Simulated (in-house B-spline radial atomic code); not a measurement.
# Mc⁸⁰⁺: excited configurations

How much energy does it take to promote electrons of Mc⁸⁰⁺ to other shells? Each configuration is solved by itself and compared with the reference.

Method: Dirac-Hartree-Fock, average of configuration, Fermi nucleus, basis-set limit. Code: in-house B-spline radial atomic code version 1.

### Step 1. The atom as given

```
element       : moscovium (Z = 115)
charge        : +80
electrons     : 35
configuration : [Ar] 3d10 4s2 4p5
Hamiltonian   : Dirac-Coulomb
nucleus       : Fermi, rms radius 6.104 fm
```

Outer shells as boxes (Hund's rule):

[Ar] 3d10 4s2 4p5
```
[Ar] core
3d [↑↓][↑↓][↑↓][↑↓][↑↓]
4s [↑↓]
4p [↑↓][↑↓][↑ ]
```

The boxes draw the filling by Hund's rule, which heavy ions in jj coupling don't follow; these runs average over all states of the configuration.

The configuration is taken from the isoelectronic series, and need not be the lowest at this charge.

The run's settings:

```ini
Z = 115
electrons = 35.0
configuration = [Ar] 3d10 4s2 4p5
hamiltonian = dirac
method = hf
spin_polarised = False
nucleus = fermi
rms_radius = 6.103572572549927
mass_number = 290
atomic_mass = 290.196235
speed_of_light = 137.035999084
```

The reference is known from an earlier run: -44566.195787 hartree in all. Up to eight levels, counted from the top:

```tsv
orbital	occupation	energy (eV)	<r> (bohr)
3s1/2	2	-17149.2	0.1003
3p1/2	2	-16653.9	0.09238
3p3/2	4	-13441.1	0.1155
3d3/2	4	-12690.6	0.09828
3d5/2	6	-12155.2	0.1045
4s1/2	2	-8245.16	0.2025
4p1/2	1.66667	-8005.18	0.1964
4p3/2	3.33333	-6885.03	0.2296
```

### Step 2. [Ar] 3d9 4s2 4p5 8p1

Changes to the settings of step 1:

```diff
@@ -2,3 +2,3 @@
 electrons = 35.0
-configuration = [Ar] 3d10 4s2 4p5
+configuration = [Ar] 3d9 4s2 4p5 8p1
 hamiltonian = dirac
```

The program writes no log. Results of the run, from its result record (rounded, main fields):

```text
{
  "status": "converged",
  "iterations": 8,
  "energy [hartree]": {"total": -44169.9391877, "kinetic": 67958.7961807, "nuclear": -117685.554597, "coulomb": 6018.09525277, "exact_exchange": -461.276023873},
  "breit [hartree]": {"gaunt": 91.46097, "retardation": -8.714494, "frequency_dependence": -2.841245},
  "qed [hartree]": {"uehling": -37.98776, "wichmann_kroll": 2.430383},
  "recoil [hartree]": 0.04211363,
  "orbitals [hartree, bohr; first row names the columns]": [
    ["name", "occ", "eps", "<r>"],
    ["1s1/2", 2.0, -7829.4815, 0.009317],
    ["2s1/2", 2.0, -1794.9366, 0.038096],
    ["2p1/2", 2.0, -1756.8293, 0.029283],
    ["2p3/2", 4.0, -1290.1829, 0.043117],
    ["3s1/2", 2.0, -636.92831, 0.10003],
    ["3p1/2", 2.0, -618.90813, 0.092125],
    ["3p3/2", 4.0, -500.07811, 0.11513],
    ["3d3/2", 3.6, -473.38884, 0.097831],
    ["3d5/2", 5.4, -453.51662, 0.10396],
    ["4s1/2", 2.0, -307.03689, 0.20142],
    ["4p1/2", 1.6667, -298.34535, 0.19526],
    ["4p3/2", 3.3333, -256.60005, 0.22808],
    ["8p1/2", 0.33333, -60.759437, 0.98738],
    ["8p3/2", 0.66667, -56.723978, 1.0586]
  ],
  "sum_r [bohr^k]": {"-1": 1024.533, "1": 4.607603, "2": 1.788368},
  "energy_minus_base [hartree]": 396.2566
}
```

Wall time 0.64 s (1 thread, shared host).

energy_minus_base is the energy less that of the reference run.

### Step 3. [Ar] 3d10 4s1 4p5 6d1

Changes to the settings of step 2:

```diff
@@ -2,3 +2,3 @@
 electrons = 35.0
-configuration = [Ar] 3d9 4s2 4p5 8p1
+configuration = [Ar] 3d10 4s1 4p5 6d1
 hamiltonian = dirac
```

From the record:

```text
{
  "status": "converged",
  "iterations": 8,
  "energy [hartree]": {"total": -44362.9966544, "kinetic": 67983.1125431, "nuclear": -118030.826985, "coulomb": 6152.56824426, "exact_exchange": -467.850456521},
  "breit [hartree]": {"gaunt": 91.75124, "retardation": -8.752922, "frequency_dependence": -2.852339},
  "qed [hartree]": {"uehling": -37.73114, "wichmann_kroll": 2.415572},
  "recoil [hartree]": 0.04194943,
  "orbitals [hartree, bohr; first row names the columns]": [
    ["name", "occ", "eps", "<r>"],
    ["1s1/2", 2.0, -7824.7194, 0.0093166],
    ["2s1/2", 2.0, -1789.5337, 0.038106],
    ["2p1/2", 2.0, -1751.6166, 0.029285],
    ["2p3/2", 4.0, -1284.973, 0.043137],
    ["3s1/2", 2.0, -633.06249, 0.1003],
    ["3p1/2", 2.0, -615.08183, 0.092324],
    ["3p3/2", 4.0, -496.81387, 0.11541],
    ["3d3/2", 4.0, -469.39763, 0.098172],
    ["3d5/2", 6.0, -449.66963, 0.10434],
    ["4s1/2", 1.0, -305.32564, 0.20194],
    ["4p1/2", 1.6667, -296.07625, 0.19593],
    ["4p3/2", 3.3333, -254.68049, 0.22901],
    ["6d3/2", 0.4, -100.91367, 0.56503],
    ["6d5/2", 0.6, -99.014636, 0.57668]
  ],
  "sum_r [bohr^k]": {"-1": 1027.526, "1": 4.055467, "2": 0.9296376},
  "energy_minus_base [hartree]": 203.199133
}
```

Wall time 0.65 s (1 thread, shared host).

Radial density 4πr²n(r) and radial functions P(r) = rR(r):

```tsv
r (bohr)	4πr²n	4s1/2	4p3/2	6d5/2
0.00104	90.83	0.6792	0.0183	0.0001
0.00155	127.2	0.7741	0.0367	0.0002
0.00232	167.6	0.8340	0.0729	0.0007
0.00345	201.5	0.8143	0.1399	0.0022
0.00513	215.7	0.6560	0.2594	0.0063
0.00765	202.2	0.2929	0.4581	0.0182
0.0114	178.7	-0.2835	0.7433	0.0497
0.0170	187.6	-0.9166	1.0508	0.1268
0.0253	224.9	-1.1627	1.1514	0.2885
0.0376	210.1	-0.4708	0.6595	0.5502
0.0560	175.2	1.0276	-0.5789	0.7761
0.0834	209.6	1.5949	-1.5805	0.5283
0.124	140.4	-0.3861	-0.5192	-0.4554
0.185	58.19	-2.5840	1.9666	-0.8578
0.276	24.77	-1.7544	2.1619	0.7724
0.410	1.595	-0.3102	0.5966	0.4512
0.611	2.915	-0.0095	0.0319	-1.6966
0.910	0.3158	0.0000	0.0002	-0.5834
1.36	0.0002204	0.0000	0.0000	-0.0159
2.02	1.534e-09	0.0000	0.0000	0.0000
```

On the record's full grid the radial density has clear maxima near r = 0.0051, 0.031, 0.083, 0.61 bohr.

### Step 4. Run with [Ar] 3d10 4s2 4p4 6p1

Changes to the settings of step 3:

```diff
@@ -2,3 +2,3 @@
 electrons = 35.0
-configuration = [Ar] 3d10 4s1 4p5 6d1
+configuration = [Ar] 3d10 4s2 4p4 6p1
 hamiltonian = dirac
```

From the record:

```text
{
  "status": "converged",
  "iterations": 8,
  "energy [hartree]": {"total": -44407.0872526, "kinetic": 68141.204, "nuclear": -118242.240741, "coulomb": 6164.34930055, "exact_exchange": -470.399811995},
  "breit [hartree]": {"gaunt": 91.81224, "retardation": -8.753923, "frequency_dependence": -2.822736},
  "qed [hartree]": {"uehling": -37.94804, "wichmann_kroll": 2.427456},
  "recoil [hartree]": 0.04221397,
  "orbitals [hartree, bohr; first row names the columns]": [
    ["name", "occ", "eps", "<r>"],
    ["1s1/2", 2.0, -7824.223, 0.0093166],
    ["2s1/2", 2.0, -1789.3085, 0.038102],
    ["2p1/2", 2.0, -1751.204, 0.029288],
    ["2p3/2", 4.0, -1284.6301, 0.043139],
    ["3s1/2", 2.0, -632.90643, 0.10023],
    ["3p1/2", 2.0, -614.73316, 0.092334],
    ["3p3/2", 4.0, -496.5088, 0.11544],
    ["3d3/2", 4.0, -469.08533, 0.098181],
    ["3d5/2", 6.0, -449.36569, 0.10436],
    ["4s1/2", 2.0, -304.68071, 0.20205],
    ["4p1/2", 1.3333, -296.15154, 0.19596],
    ["4p3/2", 2.6667, -254.79793, 0.2289],
    ["6p1/2", 0.33333, -114.42813, 0.51895],
    ["6p3/2", 0.66667, -104.19323, 0.57125]
  ],
  "sum_r [bohr^k]": {"-1": 1029.372, "1": 4.021321, "2": 0.8967706},
  "energy_minus_base [hartree]": 159.108535
}
```

Run time: 0.56 s. Hardware: 1 thread, shared host.

### Step 5. Configuration [Ar] 3d9 4s2 4p5 6f1

Changes to the settings of step 4:

```diff
@@ -2,3 +2,3 @@
 electrons = 35.0
-configuration = [Ar] 3d10 4s2 4p4 6p1
+configuration = [Ar] 3d9 4s2 4p5 6f1
 hamiltonian = dirac
```

From the record:

```text
{
  "status": "converged",
  "iterations": 8,
  "energy [hartree]": {"total": -44207.507747, "kinetic": 67989.6409609, "nuclear": -117787.032143, "coulomb": 6051.36980478, "exact_exchange": -461.48636952},
  "breit [hartree]": {"gaunt": 91.43321, "retardation": -8.7127, "frequency_dependence": -2.837718},
  "qed [hartree]": {"uehling": -37.98436, "wichmann_kroll": 2.430121},
  "recoil [hartree]": 0.04218671,
  "orbitals [hartree, bohr; first row names the columns]": [
    ["name", "occ", "eps", "<r>"],
    ["1s1/2", 2.0, -7828.5599, 0.0093169],
    ["2s1/2", 2.0, -1793.9336, 0.038095],
    ["2p1/2", 2.0, -1755.8421, 0.029282],
    ["2p3/2", 4.0, -1289.1695, 0.043116],
    ["3s1/2", 2.0, -635.91766, 0.10004],
    ["3p1/2", 2.0, -617.89281, 0.092132],
    ["3p3/2", 4.0, -499.08554, 0.11514],
    ["3d3/2", 3.6, -472.38213, 0.097842],
    ["3d5/2", 5.4, -452.51377, 0.10397],
    ["4s1/2", 2.0, -306.14712, 0.20149],
    ["4p1/2", 1.6667, -297.44845, 0.19533],
    ["4p3/2", 3.3333, -255.74454, 0.22819],
    ["6f5/2", 0.42857, -96.030544, 0.55703],
    ["6f7/2", 0.57143, -95.344963, 0.56192]
  ],
  "sum_r [bohr^k]": {"-1": 1025.415, "1": 4.133427, "2": 0.9467548},
  "energy_minus_base [hartree]": 358.68804
}
```

Run time: 0.76 s. Hardware: 1 thread, shared host.

### Step 6. Run with [Ar] 3d9 4s2 4p5 8f1

Changes to the settings of step 5:

```diff
@@ -2,3 +2,3 @@
 electrons = 35.0
-configuration = [Ar] 3d9 4s2 4p5 6f1
+configuration = [Ar] 3d9 4s2 4p5 8f1
 hamiltonian = dirac
```

From the record:

```text
{
  "status": "converged",
  "iterations": 8,
  "energy [hartree]": {"total": -44165.0792749, "kinetic": 67947.0795702, "nuclear": -117668.352345, "coulomb": 6017.43278757, "exact_exchange": -461.23928739},
  "breit [hartree]": {"gaunt": 91.41729, "retardation": -8.708417, "frequency_dependence": -2.838172},
  "qed [hartree]": {"uehling": -37.98514, "wichmann_kroll": 2.43017},
  "recoil [hartree]": 0.04213227,
  "orbitals [hartree, bohr; first row names the columns]": [
    ["name", "occ", "eps", "<r>"],
    ["1s1/2", 2.0, -7829.5985, 0.0093169],
    ["2s1/2", 2.0, -1794.9805, 0.038095],
    ["2p1/2", 2.0, -1756.8872, 0.029282],
    ["2p3/2", 4.0, -1290.2162, 0.043116],
    ["3s1/2", 2.0, -636.92883, 0.10003],
    ["3p1/2", 2.0, -618.90986, 0.092124],
    ["3p3/2", 4.0, -500.07763, 0.11513],
    ["3d3/2", 3.6, -473.39167, 0.097829],
    ["3d5/2", 5.4, -453.51788, 0.10396],
    ["4s1/2", 2.0, -307.04088, 0.20142],
    ["4p1/2", 1.6667, -298.34834, 0.19527],
    ["4p3/2", 3.3333, -256.60672, 0.22809],
    ["8f5/2", 0.42857, -53.374455, 1.0627],
    ["8f7/2", 0.57143, -53.085342, 1.0691]
  ],
  "sum_r [bohr^k]": {"-1": 1024.383, "1": 4.639134, "2": 1.872516},
  "energy_minus_base [hartree]": 401.116513
}
```

It took 0.81 s on 1 thread, shared host.

### Step 7. Energies above the reference

| net move | configuration | energy above the reference (eV) | largest <r> (bohr) |
| --- | --- | --- | --- |
| 4p → 6p | [Ar] 3d10 4s2 4p4 6p1 | 4329.56 | 0.571 |
| 4s → 6d | [Ar] 3d10 4s1 4p5 6d1 | 5529.33 | 0.577 |
| 3d → 6f | [Ar] 3d9 4s2 4p5 6f1 | 9760.40 | 0.562 |
| 3d → 8p | [Ar] 3d9 4s2 4p5 8p1 | 10782.7 | 1.06 |
| 3d → 8f | [Ar] 3d9 4s2 4p5 8f1 | 10914.9 | 1.07 |

Quantum defects of the promoted electron, δ = n − ζ/√(−2ε) with ζ = 81 and ε its orbital energy in hartree:

| promotion | δ |
| --- | --- |
| 4p → 6p | 0.479 |
| 4s → 6d | 0.266 |
| 3d → 6f | 0.143 |
| 3d → 8p | 0.484 |
| 3d → 8f | 0.148 |

What this shows: At the bottom stands 4p → 6p (4329.56 eV), at the top 3d → 8f (10914.9 eV). 3 of them lie more than 2 % above the ionisation threshold that Koopmans' theorem gives (6885.03 eV), where such states can decay by emitting an electron. Of those tabulated, the defect is largest for 8p (0.48) and least for 6f (0.14); at this charge much of the defect is relativistic. Two partly filled shells share a symmetry and can mix in the average, which may lower the energy, for: 4p → 6p; 3d → 8p. These are averages over configurations, without correlation, not spectroscopic levels.
